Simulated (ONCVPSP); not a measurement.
**An ONCV potential for At, from input to tests**

Do these settings give a usable potential? It is generated, then checked for transferability, scattering, ghosts and hardness.

The numbers are computed with ONCVPSP 4.0.1.1 (patched build) (PBE, scalar-relativistic, spin-unpolarised reference atom).

## 1. Settings

Typed settings, in words:

- element: astatine (At, Z = 85)
- type: optimised norm-conserving Vanderbilt (ONCV)
- frozen core: [Kr] 4d10 4f14
- valence charge: 25
- reference configuration: 5s2 5p6 5d10 6s2 6p5
- partial waves: 5s+6s: rc 1.30 bohr, ncon 4, nbas 7, qcut 7.9 1/bohr, 3 projectors, debl 1.3 Ha; 5p+6p: rc 1.60 bohr, ncon 3, nbas 6, qcut 10.5 1/bohr, 2 projectors; 5d: rc 1.85 bohr, ncon 4, nbas 8, qcut 9.3 1/bohr, 2 projectors, debl 1.5 Ha
- local potential: polynomial inside 1.05 bohr (lpopt 5, dvloc0 0 Ha)
- core correction: polynomial model core, fcfact 0.25

The outer shells as boxes (Hund's rule for the drawing; the calculation is spin-unpolarised):

```
[Kr] core
4d [↑↓][↑↓][↑↓][↑↓][↑↓]
4f [↑↓][↑↓][↑↓][↑↓][↑↓][↑↓][↑↓]
5s [↑↓]
5p [↑↓][↑↓][↑↓]
5d [↑↓][↑↓][↑↓][↑↓][↑↓]
6s [↑↓]
6p [↑↓][↑↓][↑ ]
```

The nodes and maxima of the atom's own shells, from an earlier all-electron run, set the scale for the radii.

All-electron outer shells of the reference configuration (PBE, scalar-relativistic, ld1.x):

| shell | level (eV) | outermost node (bohr) | outermost maximum (bohr) |
| --- | --- | --- | --- |
| 4d | -488.69 | 0.18 | 0.37 |
| 4f | -194.49 | – | 0.33 |
| 5s | -186.52 | 0.43 | 0.74 |
| 5p | -116.83 | 0.46 | 0.82 |
| 5d | -39.62 | 0.49 | 0.97 |
| 6s | -19.37 | 0.93 | 1.70 |
| 6p | -6.67 | 1.07 | 2.19 |

## 2. Generation

File At.dat:

```
# ATOM AND REFERENCE CONFIGURATION
# atsym  z   nc   nv     iexc    psfile
  At 85.00   10    5        4      upf
#
#   n    l    f
    1    0    2.00
    2    0    2.00
    2    1    6.00
    3    0    2.00
    3    1    6.00
    3    2   10.00
    4    0    2.00
    4    1    6.00
    4    2   10.00
    4    3   14.00
    5    0    2.00
    5    1    6.00
    5    2   10.00
    6    0    2.00
    6    1    5.00
#
# PSEUDOPOTENTIAL AND OPTIMIZATION
# lmax
    2
#
#   l,   rc,      ep,       ncon, nbas, qcut
    0    1.30    0.00    4    7    7.90
    1    1.60    0.00    3    6   10.50
    2    1.85    0.00    4    8    9.30
#
# LOCAL POTENTIAL
# lloc, lpopt,  rc(5),   dvloc0
    4    5    1.05    0.00
#
# VANDERBILT-KLEINMAN-BYLANDER PROJECTORs
# l, nproj, debl
    0    3    1.30
    1    2    3.00
    2    2    1.50
#
# MODEL CORE CHARGE
# icmod, fcfact, rcfact
    1    0.25    0.00
#
# LOG DERIVATIVE ANALYSIS
# epsh1, epsh2, depsh
   -8.00    5.00    0.04
#
# OUTPUT GRID
# rlmax, drl
    6.00    0.01
#
# TEST CONFIGURATIONS
# ncnf
    4
# nvcnf
#   n    l    f
    5
    5    0    2.00
    5    1    6.00
    5    2   10.00
    6    0    2.00
    6    1    4.00
#
    5
    5    0    2.00
    5    1    6.00
    5    2   10.00
    6    0    2.00
    6    1    3.00
#
    5
    5    0    2.00
    5    1    6.00
    5    2   10.00
    6    0    2.00
    6    1    2.00
#
    5
    5    0    2.00
    5    1    6.00
    5    2   10.00
    6    0    2.00
    6    1    4.50
#
```

Run with:

```bash
$ oncvpsp.x < At.dat > At.out
```

Output in At.out (without the consistency checks and plot data):

```text
ONCVPSP  (Optimized Norm-Conservinng Vanderbilt PSeudopotential)
scalar-relativistic version 4.0.1.1, modified

#   n    l    f        energy (Ha)
    1    0    2.00    -3.5259078E+03
    2    0    2.00    -6.3919968E+02
    2    1    6.00    -5.4342919E+02
    3    0    2.00    -1.5595694E+02
    3    1    6.00    -1.2879705E+02
    3    2   10.00    -1.0241923E+02
    4    0    2.00    -3.6733021E+01
    4    1    6.00    -2.7841904E+01
    4    2   10.00    -1.7958940E+01
    4    3   14.00    -7.1474261E+00
    5    0    2.00    -6.8546712E+00
    5    1    6.00    -4.2933708E+00
    5    2   10.00    -1.4561450E+00
    6    0    2.00    -7.1198927E-01
    6    1    5.00    -2.4501323E-01

Reference configufation results
  iterations    24
  all-electron total energy (Ha)   -2.28679255D+04

Begin loop to  construct optimized pseudo wave functions
and semi-local pseudopoentials for all angular momenta

   Wellstate for l =  0  n =  7
     eigenvalue =   0.5880
     asymptotic potential =   1.0880
     half-point radius =  3.7347

Calculating optimized projector #   1

 for l=   0

    Fraction of norm inside rc  0.967096
    Optimizing pswf for qcut=   7.89 a_B^-1,  ecut=  31.09 Ha
    Residual kinetic energy error=  5.02D-04 Ha

    Energy error per electron        Cutoff
         Ha          eV             Ha
         0.01000     0.27211       22.80
         0.00100     0.02721       29.30
         0.00010     0.00272       66.94
         0.00001     0.00027       98.25

Calculating optimized projector #   2

 for l=   0

    Fraction of norm inside rc  0.126705
    Optimizing pswf for qcut=   7.89 a_B^-1,  ecut=  31.09 Ha
    Residual kinetic energy error=  1.16D-03 Ha

    Energy error per electron        Cutoff
         Ha          eV             Ha
         0.01000     0.27211       23.62
         0.00100     0.02721       31.73
         0.00010     0.00272       84.11
         0.00001     0.00027      102.39

Calculating optimized projector #   3

 for l=   0

    Fraction of norm inside rc  0.056692
    Optimizing pswf for qcut=   7.89 a_B^-1,  ecut=  31.09 Ha
    Residual kinetic energy error=  7.14D-04 Ha

    Energy error per electron        Cutoff
         Ha          eV             Ha
         0.01000     0.27211       21.46
         0.00100     0.02721       30.07
         0.00010     0.00272       52.28
         0.00001     0.00027       91.51

Calculating optimized projector #   1

 for l=   1

    Fraction of norm inside rc  0.979078
    Optimizing pswf for qcut=  10.49 a_B^-1,  ecut=  55.00 Ha
    Residual kinetic energy error=  5.38D-08 Ha

    Energy error per electron        Cutoff
         Ha          eV             Ha
         0.01000     0.27211       17.35
         0.00100     0.02721       21.18
         0.00010     0.00272       24.48
         0.00001     0.00027       36.89

Calculating optimized projector #   2

 for l=   1

    Fraction of norm inside rc  0.105836
    Optimizing pswf for qcut=  10.49 a_B^-1,  ecut=  55.00 Ha
    Residual kinetic energy error=  9.86D-09 Ha

    Energy error per electron        Cutoff
         Ha          eV             Ha
         0.01000     0.27211       14.32
         0.00100     0.02721       18.79
         0.00010     0.00272       33.17
         0.00001     0.00027       41.33

   Wellstate for l =  2  n =  6
     eigenvalue =   0.0439
     asymptotic potential =   0.5439
     half-point radius = 27.9120

Calculating optimized projector #   1

 for l=   2

    Fraction of norm inside rc  0.944773
    Optimizing pswf for qcut=   9.30 a_B^-1,  ecut=  43.26 Ha
    Residual kinetic energy error=  4.81D-08 Ha

    Energy error per electron        Cutoff
         Ha          eV             Ha
         0.01000     0.27211       23.37
         0.00100     0.02721       28.73
         0.00010     0.00272       33.13
         0.00001     0.00027       36.89

Calculating optimized projector #   2

 for l=   2

    Fraction of norm inside rc  0.004690
    Optimizing pswf for qcut=   9.30 a_B^-1,  ecut=  43.26 Ha
    Residual kinetic energy error=  1.09D-09 Ha

    Energy error per electron        Cutoff
         Ha          eV             Ha
         0.01000     0.27211        9.51
         0.00100     0.02721       17.54
         0.00010     0.00272       24.14
         0.00001     0.00027       29.59

Construct Vanderbilt / Kleinmman-Bylander projectors

B matrix Hermiticity error, ll=   0
   1   2    2.0200E-03
   1   3   -1.5748E-03
   2   3    1.2454E-04

  Orthonormal projector coefficients -1.6868E+03  1.7856E+01  3.6718E+00

B matrix Hermiticity error, ll=   1
   1   2    8.3018E-04

  Orthonormal projector coefficients  1.1725E+01  2.0145E+00

B matrix Hermiticity error, ll=   2
   1   2    5.5318E-05

  Orthonormal projector coefficients  9.5981E+00  1.8901E+00

Model core correction analysis
  based on d2Exc/dn_idn_j

d2excae - all-electron derivatives

   -3.280176D-02   -2.841380D-02   -1.861958D-02   -2.798563D-03
   -1.633480D-03
   -2.841453D-02   -2.784108D-02   -2.158022D-02   -3.456742D-03
   -1.505431D-03
   -1.862970D-02   -2.160916D-02   -2.184025D-02   -6.947138D-03
   -2.103192D-03
   -2.864785D-03   -3.698955D-03   -7.723335D-03   -1.118445D-02
   -4.001709D-03
   -1.684521D-03   -1.702527D-03   -2.857434D-03   -5.030720D-03
   -2.050864D-03

d2excps - pseudofunction derivatives with no core correction

   -5.211823D-02   -3.773734D-02   -2.148294D-02   -5.860987D-03
   -2.586934D-03
   -3.773945D-02   -3.395271D-02   -2.380327D-02   -4.894782D-03
   -2.190527D-03
   -2.149324D-02   -2.383228D-02   -2.351507D-02   -7.333792D-03
   -2.323652D-03
   -5.928423D-03   -5.137045D-03   -8.110187D-03   -1.164341D-02
   -4.141633D-03
   -2.638166D-03   -2.387659D-03   -3.078107D-03   -5.171141D-03
   -2.115336D-03

rms 2nd derivative error    5.058681E-03

Polynomial model core charge

d2excps - pseudofunction derivatives with core correction

   -2.745102D-02   -2.527532D-02   -1.770922D-02   -2.417889D-03
   -1.363598D-03
   -2.527598D-02   -2.568144D-02   -2.102183D-02   -3.334732D-03
   -1.400531D-03
   -1.771927D-02   -2.105070D-02   -2.256569D-02   -6.900265D-03
   -2.057223D-03
   -2.484045D-03   -3.576834D-03   -7.676305D-03   -1.112089D-02
   -3.979094D-03
   -1.414587D-03   -1.597537D-03   -2.811330D-03   -5.008122D-03
   -2.037431D-03

rms 2nd derivative error    1.500720E-03

Pseudoatom total energy -265.387705

Diagnostic tests using Vanderbilt-Kleinman-Bylander pseudopotentials
  1 or more projectors used as specified by nproj input data

   l    rcore       rmatch      e in        delta e   norm test  slope test

   0   1.3067587   1.3464347  -6.8546712   0.0000147   1.0004322   1.0004028
   0   1.3067587   1.3464347  -0.7119893   0.0000211   1.0001001   1.0000784
   0   1.3067587   1.3464347   0.5880107   0.0000998   1.0004984   1.0004984

   1   1.6014993   1.6501243  -4.2933708   0.0000059   1.0003221   1.0003040
   1   1.6014993   1.6501243  -0.2450132   0.0000109   1.0000618   1.0000380

   2   1.8598429   1.9163118  -1.4561450   0.0000161   1.0001837   1.0001994
   2   1.8598429   1.9163118   0.0438550   0.0000415   1.0003274   1.0003274

 Testing for bound ghosts
   n   l    E NL Schr. Eq   E Basis Diag.   E Cutoff

       0                    -1642.068239    155.35  WARNING - GHOST(-)
   1   0       -6.854656       -6.854655    155.35
   2   0       -0.711968       -0.686450    155.35

   2   1       -4.293365       -4.293359     61.52
   3   1       -0.245002       -0.212518     61.52

   3   2       -1.456129       -1.456126    100.24

 Testing for highly-localized positive-energy ghosts
       l    <radius>/rc     E Basis Diag.   E Cutoff

       0        0.232229       22.801273    155.35  WARNING - GHOST(+)

Test configuration 0

   n   l     f        eae           eps        diff
   1   0  2.0000-3525.90782463
   2   0  2.0000 -639.19967715
   2   1  6.0000 -543.42919393
   3   0  2.0000 -155.95694327
   3   1  6.0000 -128.79705106
   3   2 10.0000 -102.41922973
   4   0  2.0000  -36.73302083
   4   1  6.0000  -27.84190442
   4   2 10.0000  -17.95893962
   4   3 14.0000   -7.14742611
   5   0  2.0000   -6.85467115   -6.85465643    1.47D-05
   5   1  6.0000   -4.29337083   -4.29336490    5.93D-06
   5   2 10.0000   -1.45614503   -1.45612898    1.61D-05
   6   0  2.0000   -0.71198927   -0.71196815    2.11D-05
   6   1  5.0000   -0.24501323   -0.24500234    1.09D-05

    Total energies and differences
      AE_ref= -2.28679255D+04  AE_tst= -2.28679255D+04  dif=  0.00D+00
      PS_ref= -2.65387705D+02  PS_tst= -2.65387705D+02  dif= -1.19D-12
      PSP excitation error=  1.19D-12

Test configuration 1

   n   l     f        eae           eps        diff
   1   0  2.0000-3526.24160314
   2   0  2.0000 -639.53243997
   2   1  6.0000 -543.76203801
   3   0  2.0000 -156.28927507
   3   1  6.0000 -129.12938795
   3   2 10.0000 -102.75155250
   4   0  2.0000  -37.06503413
   4   1  6.0000  -28.17387823
   4   2 10.0000  -18.29086013
   4   3 14.0000   -7.47928681
   5   0  2.0000   -7.18556104   -7.18595148   -3.90D-04
   5   1  6.0000   -4.62401793   -4.62423820   -2.20D-04
   5   2 10.0000   -1.78542572   -1.78539527    3.04D-05
   6   0  2.0000   -1.02410214   -1.02409594    6.20D-06
   6   1  4.0000   -0.53167626   -0.53167067    5.59D-06

    Total energies and differences
      AE_ref= -2.28679255D+04  AE_tst= -2.28675402D+04  dif=  3.85D-01
      PS_ref= -2.65387705D+02  PS_tst= -2.65002221D+02  dif=  3.85D-01
      PSP excitation error= -1.80D-04

Test configuration 2

   n   l     f        eae           eps        diff
   1   0  2.0000-3526.62044434
   2   0  2.0000 -639.90940114
   2   1  6.0000 -544.13914219
   3   0  2.0000 -156.66541261
   3   1  6.0000 -129.50553268
   3   2 10.0000 -103.12767897
   4   0  2.0000  -37.44053112
   4   1  6.0000  -28.54929243
   4   2 10.0000  -18.66616850
   4   3 14.0000   -7.85447894
   5   0  2.0000   -7.55881277   -7.56002124   -1.21D-03
   5   1  6.0000   -4.99670700   -4.99737200   -6.65D-04
   5   2 10.0000   -2.15545768   -2.15540506    5.26D-05
   6   0  2.0000   -1.36852971   -1.36858125   -5.15D-05
   6   1  3.0000   -0.84792183   -0.84794696   -2.51D-05

    Total energies and differences
      AE_ref= -2.28679255D+04  AE_tst= -2.28668529D+04  dif=  1.07D+00
      PS_ref= -2.65387705D+02  PS_tst= -2.64314554D+02  dif=  1.07D+00
      PSP excitation error= -5.32D-04

Test configuration 3

   n   l     f        eae           eps        diff
   1   0  2.0000-3527.03698057
   2   0  2.0000 -640.32310188
   2   1  6.0000 -544.55305339
   3   0  2.0000 -157.07784334
   3   1  6.0000 -129.91797240
   3   2 10.0000 -103.54009837
   4   0  2.0000  -37.85194815
   4   1  6.0000  -28.96057619
   4   2 10.0000  -19.07728653
   4   3 14.0000   -8.26541695
   5   0  2.0000   -7.96669666   -7.96920981   -2.51D-03
   5   1  6.0000   -5.40363414   -5.40500742   -1.37D-03
   5   2 10.0000   -2.55825680   -2.55818966    6.71D-05
   6   0  2.0000   -1.73768693   -1.73786686   -1.80D-04
   6   1  2.0000   -1.18711468   -1.18721881   -1.04D-04

    Total energies and differences
      AE_ref= -2.28679255D+04  AE_tst= -2.28658376D+04  dif=  2.09D+00
      PS_ref= -2.65387705D+02  PS_tst= -2.63298687D+02  dif=  2.09D+00
      PSP excitation error= -1.11D-03

Test configuration 4

   n   l     f        eae           eps        diff
   1   0  2.0000-3526.06842464
   2   0  2.0000 -639.35987062
   2   1  6.0000 -543.58942070
   3   0  2.0000 -156.11696640
   3   1  6.0000 -128.95707647
   3   2 10.0000 -102.57924873
   4   0  2.0000  -36.89292133
   4   1  6.0000  -28.00179007
   4   2 10.0000  -18.11880464
   4   3 14.0000   -7.30726772
   5   0  2.0000   -7.01413803   -7.01427915   -1.41D-04
   5   1  6.0000   -4.45275142   -4.45283401   -8.26D-05
   5   2 10.0000   -1.61499115   -1.61496949    2.17D-05
   6   0  2.0000   -0.86333864   -0.86332111    1.75D-05
   6   1  4.5000   -0.38407170   -0.38406143    1.03D-05

    Total energies and differences
      AE_ref= -2.28679255D+04  AE_tst= -2.28677687D+04  dif=  1.57D-01
      PS_ref= -2.65387705D+02  PS_tst= -2.65230827D+02  dif=  1.57D-01
      PSP excitation error= -7.10D-05
```

Run time: 4.8 s. Hardware: 1 thread of Neoverse-V2, shared host.

Partial waves on a coarse radial grid (AE all-electron, PS pseudo):

```csv
r (bohr),5s AE,5s PS
0.093,0.3487,0.1954
0.185,0.0037,0.3922
0.278,-0.7685,0.5934
0.370,-0.4460,0.7862
0.463,0.3134,0.9600
0.555,0.9370,1.0939
0.648,1.2785,1.1764
0.740,1.3667,1.1964
0.833,1.2921,1.1533
0.925,1.1349,1.0551
1.018,0.9471,0.9149
1.110,0.7652,0.7571
1.203,0.6015,0.6006
1.295,0.4653,0.4651
1.388,0.3538,0.3537
1.480,0.2669,0.2667
1.573,0.1989,0.1988
1.665,0.1477,0.1477
1.758,0.1087,0.1087
1.850,0.0799,0.0798
1.943,0.0583,0.0583
2.035,0.0425,0.0425
2.128,0.0309,0.0308
2.220,0.0224,0.0224
2.313,0.0162,0.0162
2.405,0.0117,0.0117
```

Densities times 4π (e/bohr³); a dash where the program caps the true core:

```csv
r (bohr),pseudo valence,true core,model core
0.093,11.64,–,310.1
0.278,21.8,–,269.1
0.463,34.37,308.8,151.4
0.648,38.36,46.39,42.65
0.833,30.76,6.279,6.279
1.018,18.94,0.9249,0.9249
1.203,10.05,0.1496,0.1496
1.388,5.291,0.02594,0.02594
1.573,3.051,0.004713,0.004713
1.758,1.957,0.0008916,0.0008916
1.943,1.346,0.0001732,0.0001732
2.128,0.9601,3.444e-05,3.444e-05
2.313,0.696,6.94e-06,6.94e-06
```

## 3. The configuration tests of the same run

The tests as a table, with energies relative to 5s2 5p6 5d10 6s2 6p5.

| valence configuration | charge | ΔE all-electron (eV) | error AE − PS (meV) |
| --- | --- | --- | --- |
| 5s2 5p6 5d10 6s2 6p4 | +1 | 10.485 | -4.9 |
| 5s2 5p6 5d10 6s2 6p3 | +2 | 29.187 | -14 |
| 5s2 5p6 5d10 6s2 6p2 | +3 | 56.815 | -30 |
| 5s2 5p6 5d10 6s2 6p4.5 | +0.5 | 4.267 | -1.9 |

## 4. Does it scatter like the atom?

Taken from the files of the generation run. The phase is arctan(r·R′/R) of the radial function R, unwrapped, with energies in Ha. A pole is an energy at which the radial function vanishes at the test radius. The pseudo phase is shifted by a multiple of π to meet the all-electron one at the reference energy. Levels narrower than the energy grid can be missing from the poles. The last column is the largest difference on the grid between −0.5 and +0.5 Ha.

| channel | radius (bohr) | reference (Ha) | poles AE | poles PS | window around the reference with phases within 0.05 rad (Ha) | largest difference near zero (rad) |
| --- | --- | --- | --- | --- | --- | --- |
| s | 1.32 | -0.71 | -6.26 | -6.26 | the whole range | 0.000 |
| p | 1.62 | -0.25 | -4.04 | -4.04 | the whole range | 0.000 |
| d | 1.88 | -1.46 | -1.15 | -1.15 | the whole range | 0.000 |

Phases (rad) along the scan:

```csv
E (Ha),s AE,s PS,d AE,d PS
-7.96,0.640,0.640,1.410,1.410
-7.24,-1.002,-1.001,1.400,1.400
-6.52,-1.506,-1.506,1.388,1.388
-5.80,-1.649,-1.649,1.373,1.373
-5.08,-1.726,-1.726,1.353,1.353
-4.36,-1.785,-1.785,1.325,1.325
-3.64,-1.843,-1.843,1.282,1.282
-2.92,-1.909,-1.909,1.199,1.199
-2.20,-1.994,-1.994,0.912,0.912
-1.48,-2.118,-2.118,-1.281,-1.281
-0.76,-2.320,-2.320,-1.715,-1.715
-0.04,-2.681,-2.681,-1.896,-1.896
0.68,-3.256,-3.256,-2.177,-2.177
1.40,-3.800,-3.800,-3.014,-3.013
2.12,-4.126,-4.126,-4.068,-4.067
2.84,-4.307,-4.307,-4.410,-4.410
3.56,-4.418,-4.418,-4.548,-4.548
4.28,-4.491,-4.491,-4.625,-4.624
5.00,-4.544,-4.544,-4.677,-4.677
```

## 5. Convergence and ghost test

From the same output: the cutoffs (Ha) at which the residual kinetic energy of the hardest occupied pseudo-wave falls to 1 and 0.1 mHa per electron are 32 Ha and 84 Ha.

The program's own ghost test: GHOST(-) flagged for s at -44683.0 eV; GHOST(+) flagged for s at 620.5 eV.

Cutoff (Ha) at which the first wave of each channel reaches a given error (Ha per electron):

```csv
error,s,p,d
1.0e-02,22.8,17.4,23.4
3.2e-03,26.1,19.4,26.1
1.0e-03,29.3,21.2,28.7
3.2e-04,39.7,22.8,31.1
1.0e-04,66.9,24.5,33.1
3.2e-05,75.8,32.6,35.1
1.0e-05,98.2,36.9,36.9
```

## 6. Outcome

| quantity | value |
| --- | --- |
| cutoffs for 1 and 0.1 mHa per electron, occupied waves | 32 Ha and 84 Ha |
| bound ghosts | s at -44682.95 eV |
| GHOST(+) flags | s at 620 eV |
| largest test error (AE − PS) | -30 meV, for 5s2 5p6 5d10 6s2 6p2 |
| largest phase difference near zero energy, channels read | 0.000 rad |
| rms error of d²Exc/dn², without and with the model core | 5.06 and 1.50 mHa |

**Reading.** It has a bound ghost (s), a state that the atom doesn't have, and that rules the file out. By total energies transferability is fair: the largest error is 30 meV on 56.8 eV, for 5s2 5p6 5d10 6s2 6p2. That test lies far up in energy; among those under 40 eV, nearer to bonding, the largest error is 14 meV. By its cutoff, 32 Ha for the looser tolerance, it is of middling hardness. The tighter tolerance needs 84 Ha, and converged work needs a cutoff nearer that. Near zero energy the phases of the channels with partial waves agree within 0.001 rad. The program also flags highly localised states, GHOST(+) (s). These are tests on the free atom; a crystal test is still owed.
